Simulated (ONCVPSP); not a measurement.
**Beryllium: generating and testing an ONCV potential**

Task: generate the file, and judge it by its errors in other configurations, its logarithmic derivatives, its ghosts and its cutoff.

Program: ONCVPSP 4.0.1.1 (patched build). Reference atom: PBE, scalar-relativistic, spherical and spin-unpolarised. All values are calculated.

### 1 Starting point

The settings as typed:

| Item | Value |
| --- | --- |
| element | beryllium (Be, Z = 4) |
| type | optimised norm-conserving Vanderbilt (ONCV) |
| frozen core | none |
| valence charge | 4 |
| reference configuration | 1s2 2s2 |
| partial waves | 1s+2s: rc 0.70 bohr, ncon 4, nbas 7, qcut 20.2 1/bohr, 2 projectors; p scattering state at 0.45 Ha: rc 0.55 bohr, ncon 4, nbas 8, qcut 12.3 1/bohr, 3 projectors, debl 2.9 Ha |
| local potential | polynomial inside 0.35 bohr (lpopt 4, dvloc0 1 Ha) |
| core correction | not asked for |

The nodes and maxima of the atom's own shells, from an earlier all-electron run, set the scale for the radii.

All-electron outer shells of the reference configuration (PBE, scalar-relativistic, ld1.x):

| shell | level (eV) | outermost node (bohr) | outermost maximum (bohr) |
| --- | --- | --- | --- |
| 1s | -106.21 | – | 0.27 |
| 2s | -5.61 | 0.59 | 2.04 |
| 2p | -2.02 | – | 2.28 |

### 2 Generation

Be.dat reads:

```
# ATOM AND REFERENCE CONFIGURATION
# atsym  z   nc   nv     iexc    psfile
  Be 4.00    0    2        4      upf
#
#   n    l    f
    1    0    2.00
    2    0    2.00
#
# PSEUDOPOTENTIAL AND OPTIMIZATION
# lmax
    1
#
#   l,   rc,      ep,       ncon, nbas, qcut
    0    0.70    0.00    4    7   20.20
    1    0.55    0.45    4    8   12.30
#
# LOCAL POTENTIAL
# lloc, lpopt,  rc(5),   dvloc0
    4    4    0.35    1.00
#
# VANDERBILT-KLEINMAN-BYLANDER PROJECTORs
# l, nproj, debl
    0    2    0.80
    1    3    2.90
#
# MODEL CORE CHARGE
# icmod, fcfact, rcfact
    0    0.00    0.00
#
# LOG DERIVATIVE ANALYSIS
# epsh1, epsh2, depsh
   -5.00    5.00    0.04
#
# OUTPUT GRID
# rlmax, drl
    6.00    0.01
#
# TEST CONFIGURATIONS
# ncnf
    4
# nvcnf
#   n    l    f
    2
    1    0    2.00
    2    0    1.00
#
    2
    1    0    2.00
    2    0    0.00
#
    2
    1    0    2.00
    2    0    1.50
#
    2
    1    0    1.00
    2    0    2.00
#
```

Started as:

```sh
oncvpsp.x < Be.dat > Be.out
```

What the program wrote to Be.out (without the consistency checks and plot data):

```text
ONCVPSP  (Optimized Norm-Conservinng Vanderbilt PSeudopotential)
scalar-relativistic version 4.0.1.1, modified

#   n    l    f        energy (Ha)
    1    0    2.00    -3.9032592E+00
    2    0    2.00    -2.0615309E-01

Reference configufation results
  iterations    23
  all-electron total energy (Ha)   -1.46328711D+01

Begin loop to  construct optimized pseudo wave functions
and semi-local pseudopoentials for all angular momenta

Calculating optimized projector #   1

 for l=   0

    Fraction of norm inside rc  0.869197
    Optimizing pswf for qcut=  20.21 a_B^-1,  ecut= 204.31 Ha
    Residual kinetic energy error=  3.67D-08 Ha

    Energy error per electron        Cutoff
         Ha          eV             Ha
         0.01000     0.27211       96.73
         0.00100     0.02721      125.97
         0.00010     0.00272      149.87
         0.00001     0.00027      168.68

Calculating optimized projector #   2

 for l=   0

    Fraction of norm inside rc  0.019476
    Optimizing pswf for qcut=  20.21 a_B^-1,  ecut= 204.31 Ha
    Residual kinetic energy error=  3.32D-08 Ha

    Energy error per electron        Cutoff
         Ha          eV             Ha
         0.01000     0.27211       54.64
         0.00100     0.02721       91.40
         0.00010     0.00272      125.38
         0.00001     0.00027      155.30

   Wellstate for l =  1  n =  2
     eigenvalue =   0.4500
     asymptotic potential =   0.9500
     half-point radius =  1.7152

   Wellstate for l =  1  n =  3
     eigenvalue =   3.3500
     asymptotic potential =   3.8500
     half-point radius =  1.7149

   Wellstate for l =  1  n =  4
     eigenvalue =   6.2500
     asymptotic potential =   6.7500
     half-point radius =  1.9032

Calculating optimized projector #   1

 for l=   1

    Fraction of norm inside rc  0.027539
    Optimizing pswf for qcut=  12.31 a_B^-1,  ecut=  75.74 Ha
    Residual kinetic energy error=  1.03D-04 Ha

    Energy error per electron        Cutoff
         Ha          eV             Ha
         0.01000     0.27211       19.05
         0.00100     0.02721       47.18
         0.00010     0.00272       76.35
         0.00001     0.00027      377.23

Calculating optimized projector #   2

 for l=   1

    Fraction of norm inside rc  0.043742
    Optimizing pswf for qcut=  12.31 a_B^-1,  ecut=  75.74 Ha
    Residual kinetic energy error=  2.70D-04 Ha

    Energy error per electron        Cutoff
         Ha          eV             Ha
         0.01000     0.27211       28.39
         0.00100     0.02721       58.84
         0.00010     0.00272       89.10
         0.00001     0.00027      338.94

Calculating optimized projector #   3

 for l=   1

    Fraction of norm inside rc  0.039223
    Optimizing pswf for qcut=  12.31 a_B^-1,  ecut=  75.74 Ha
    Residual kinetic energy error=  4.17D-04 Ha

    Energy error per electron        Cutoff
         Ha          eV             Ha
         0.01000     0.27211       33.32
         0.00100     0.02721       63.39
         0.00010     0.00272       94.55
         0.00001     0.00027      225.62

Construct Vanderbilt / Kleinmman-Bylander projectors

B matrix Hermiticity error, ll=   0
   1   2    1.5928E-04

  Orthonormal projector coefficients -1.2667E+01 -2.8443E+00

B matrix Hermiticity error, ll=   1
   1   2    3.4010E-05
   1   3   -7.8738E-05
   2   3    5.9233E-05

  Orthonormal projector coefficients -6.6332E+02 -2.5879E+01 -1.9164E+00

Pseudoatom total energy  -14.519548

Diagnostic tests using Vanderbilt-Kleinman-Bylander pseudopotentials
  1 or more projectors used as specified by nproj input data

   l    rcore       rmatch      e in        delta e   norm test  slope test

   0   0.7004018   0.7216675  -3.9032592  -0.0000139   1.0001087   1.0001114
   0   0.7004018   0.7216675  -0.2061531   0.0000050   1.0000500   1.0000508

   1   0.5513508   0.5680910   0.4500000   0.0066007   1.0022311   1.0022311
   1   0.5513508   0.5680910   3.3500000   0.0022580   1.0004857   1.0004857
   1   0.5513508   0.5680910   6.2500000   0.0012871   1.0004063   1.0004063

 Testing for bound ghosts
   n   l    E NL Schr. Eq   E Basis Diag.   E Cutoff

   1   0       -3.903273       -3.901672    383.99
   2   0       -0.206148        0.985702    383.99

       1                       -0.827112   1289.81  WARNING - GHOST(-)
   2   1       -0.074108        1.645716   1289.81

 Testing for highly-localized positive-energy ghosts
       l    <radius>/rc     E Basis Diag.   E Cutoff

Test configuration 0

   n   l     f        eae           eps        diff
   1   0  2.0000   -3.90325919   -3.90327314   -1.39D-05
   2   0  2.0000   -0.20615309   -0.20614813    4.96D-06

    Total energies and differences
      AE_ref= -1.46328711D+01  AE_tst= -1.46328711D+01  dif=  0.00D+00
      PS_ref= -1.45195480D+01  PS_tst= -1.45195480D+01  dif= -1.42D-14
      PSP excitation error=  1.42D-14

Test configuration 1

   n   l     f        eae           eps        diff
   1   0  2.0000   -4.32864212   -4.32792796    7.14D-04
   2   0  1.0000   -0.50348368   -0.50344966    3.40D-05

    Total energies and differences
      AE_ref= -1.46328711D+01  AE_tst= -1.42818952D+01  dif=  3.51D-01
      PS_ref= -1.45195480D+01  PS_tst= -1.41685852D+01  dif=  3.51D-01
      PSP excitation error=  1.31D-05

Test configuration 2

   n   l     f        eae           eps        diff
   1   0  2.0000   -4.86129754   -4.85913252    2.17D-03

    Total energies and differences
      AE_ref= -1.46328711D+01  AE_tst= -1.36223199D+01  dif=  1.01D+00
      PS_ref= -1.45195480D+01  PS_tst= -1.35090839D+01  dif=  1.01D+00
      PSP excitation error=  8.71D-05

Test configuration 3

   n   l     f        eae           eps        diff
   1   0  2.0000   -4.10095771   -4.10069112    2.67D-04
   2   0  1.5000   -0.34904321   -0.34902967    1.35D-05

    Total energies and differences
      AE_ref= -1.46328711D+01  AE_tst= -1.44946650D+01  dif=  1.38D-01
      PS_ref= -1.45195480D+01  PS_tst= -1.43813450D+01  dif=  1.38D-01
      PSP excitation error=  3.08D-06

Test configuration 4

   n   l     f        eae           eps        diff
   1   0  1.0000   -5.56074226   -5.51792911    4.28D-02
   2   0  2.0000   -0.66298147   -0.66139394    1.59D-03

    Total energies and differences
      AE_ref= -1.46328711D+01  AE_tst= -9.91862999D+00  dif=  4.71D+00
      PS_ref= -1.45195480D+01  PS_tst= -9.82427136D+00  dif=  4.70D+00
      PSP excitation error=  1.90D-02
```

Wall time 5.5 s (1 thread of Neoverse-N1, shared host).

All-electron and pseudo partial waves u(r) = r·R(r), from the program's wave files:

| r (bohr) | 1s AE | 1s PS |
| --- | --- | --- |
| 0.035 | 0.4460 | 0.3112 |
| 0.070 | 0.7774 | 0.6053 |
| 0.105 | 1.0151 | 0.8660 |
| 0.140 | 1.1802 | 1.0824 |
| 0.175 | 1.2887 | 1.2482 |
| 0.210 | 1.3522 | 1.3607 |
| 0.245 | 1.3811 | 1.4238 |
| 0.280 | 1.3837 | 1.4440 |
| 0.315 | 1.3664 | 1.4303 |
| 0.350 | 1.3340 | 1.3916 |
| 0.385 | 1.2906 | 1.3364 |
| 0.420 | 1.2395 | 1.2723 |
| 0.455 | 1.1832 | 1.2042 |
| 0.490 | 1.1238 | 1.1357 |
| 0.525 | 1.0627 | 1.0686 |
| 0.560 | 1.0013 | 1.0036 |
| 0.595 | 0.9403 | 0.9410 |
| 0.630 | 0.8807 | 0.8807 |
| 0.665 | 0.8228 | 0.8227 |
| 0.700 | 0.7671 | 0.7670 |
| 0.735 | 0.7137 | 0.7137 |
| 0.770 | 0.6629 | 0.6629 |
| 0.805 | 0.6148 | 0.6148 |
| 0.840 | 0.5694 | 0.5693 |
| 0.875 | 0.5265 | 0.5265 |
| 0.910 | 0.4863 | 0.4863 |

### 3 The configuration tests of the same run

The tests as a table, with energies relative to 1s2 2s2.

| valence configuration | charge | ΔE all-electron (eV) | error AE − PS (meV) |
| --- | --- | --- | --- |
| 1s2 2s1 | +1 | 9.551 | +0.4 |
| 1s2 2s0 | +2 | 27.498 | +2.4 |
| 1s2 2s1.5 | +0.5 | 3.761 | +0.1 |
| 1s1 2s2 | +1 | 128.282 | +517 |

### 4 Scattering by logarithmic derivatives

Taken from the files of the generation run. The phase is arctan(r·R′/R) of the radial function R, unwrapped, with energies in Ha. A pole is an energy at which the radial function vanishes at the test radius. The pseudo phase is shifted by a multiple of π to meet the all-electron one at the reference energy. Levels narrower than the energy grid can be missing from the poles. The last column is the largest difference on the grid between −0.5 and +0.5 Ha.

```tsv
channel	radius (bohr)	reference (Ha)	poles AE	poles PS	window around the reference with phases within 0.05 rad (Ha)	largest difference near zero (rad)
s	0.71	-0.21	-1.98	-1.98	the whole range	0.000
p	0.56	0.45	none	-1.13	above -1.1	0.002
```

Phases (rad) along the scan:

| E (Ha) | p AE | p PS | s AE | s PS |
| --- | --- | --- | --- | --- |
| -4.96 | 0.765 | 3.907 | -0.735 | -0.735 |
| -4.48 | 0.731 | 3.872 | -0.971 | -0.971 |
| -4.00 | 0.693 | 3.834 | -1.152 | -1.152 |
| -3.52 | 0.652 | 3.793 | -1.291 | -1.291 |
| -3.04 | 0.607 | 3.748 | -1.399 | -1.399 |
| -2.56 | 0.558 | 3.699 | -1.485 | -1.485 |
| -2.08 | 0.505 | 3.645 | -1.557 | -1.557 |
| -1.60 | 0.447 | 3.586 | -1.619 | -1.619 |
| -1.12 | 0.384 | 0.612 | -1.673 | -1.673 |
| -0.64 | 0.316 | 0.319 | -1.724 | -1.724 |
| -0.16 | 0.243 | 0.245 | -1.771 | -1.771 |
| 0.32 | 0.165 | 0.166 | -1.818 | -1.818 |
| 0.80 | 0.083 | 0.084 | -1.865 | -1.865 |
| 1.28 | -0.003 | -0.002 | -1.913 | -1.913 |
| 1.76 | -0.091 | -0.090 | -1.963 | -1.963 |
| 2.24 | -0.181 | -0.180 | -2.018 | -2.018 |
| 2.72 | -0.270 | -0.269 | -2.078 | -2.078 |
| 3.20 | -0.358 | -0.357 | -2.145 | -2.145 |
| 3.68 | -0.443 | -0.442 | -2.222 | -2.222 |
| 4.16 | -0.524 | -0.524 | -2.311 | -2.310 |
| 4.64 | -0.601 | -0.601 | -2.414 | -2.414 |

### 5 Convergence and ghost test

From the same output: the cutoffs (Ha) at which the residual kinetic energy of the hardest occupied pseudo-wave falls to 1 and 0.1 mHa per electron are 126 Ha and 150 Ha.

The program's own ghost test: GHOST(-) flagged for p at -22.5 eV; no localised positive-energy state flagged.

Cutoff (Ha) at which the first wave of each channel reaches a given error (Ha per electron):

| error | s | p |
| --- | --- | --- |
| 1.0e-02 | 96.7 | 19.0 |
| 3.2e-03 | 112.0 | 30.7 |
| 1.0e-03 | 126.0 | 47.2 |
| 3.2e-04 | 138.1 | 61.8 |
| 1.0e-04 | 149.9 | 76.3 |
| 3.2e-05 | 159.7 | 161.1 |
| 1.0e-05 | 168.7 | 377.2 |

### 6 Outcome

```
                                                quantity                  value
  cutoffs for 1 and 0.1 mHa per electron, occupied waves      126 Ha and 150 Ha
                                            bound ghosts         p at -22.51 eV
                                          GHOST(+) flags     none at low energy
                            largest test error (AE − PS)  +517 meV, for 1s1 2s2
largest phase difference near zero energy, channels read              0.002 rad
```

In words: A bound ghost (p) makes it unfit for use: electrons can fall into a state that the atom doesn't have. The worst unpolarised test, 1s1 2s2, is off by 517 meV on 128.3 eV; by total energies transferability rates as poor. That test lies far up in energy; among those under 40 eV, nearer to bonding, the largest error is 2.4 meV. It counts as very hard, with 126 Ha needed at the looser tolerance. At the looser tolerance the 1s wave is the slowest; 2s needs 91 Ha. Near zero energy the phases of the channels with partial waves agree within 0.002 rad. The pseudo curves have a pole with no partner nearby in the atom's: p at -1.13 Ha. All of this concerns the isolated atom, not yet a solid.
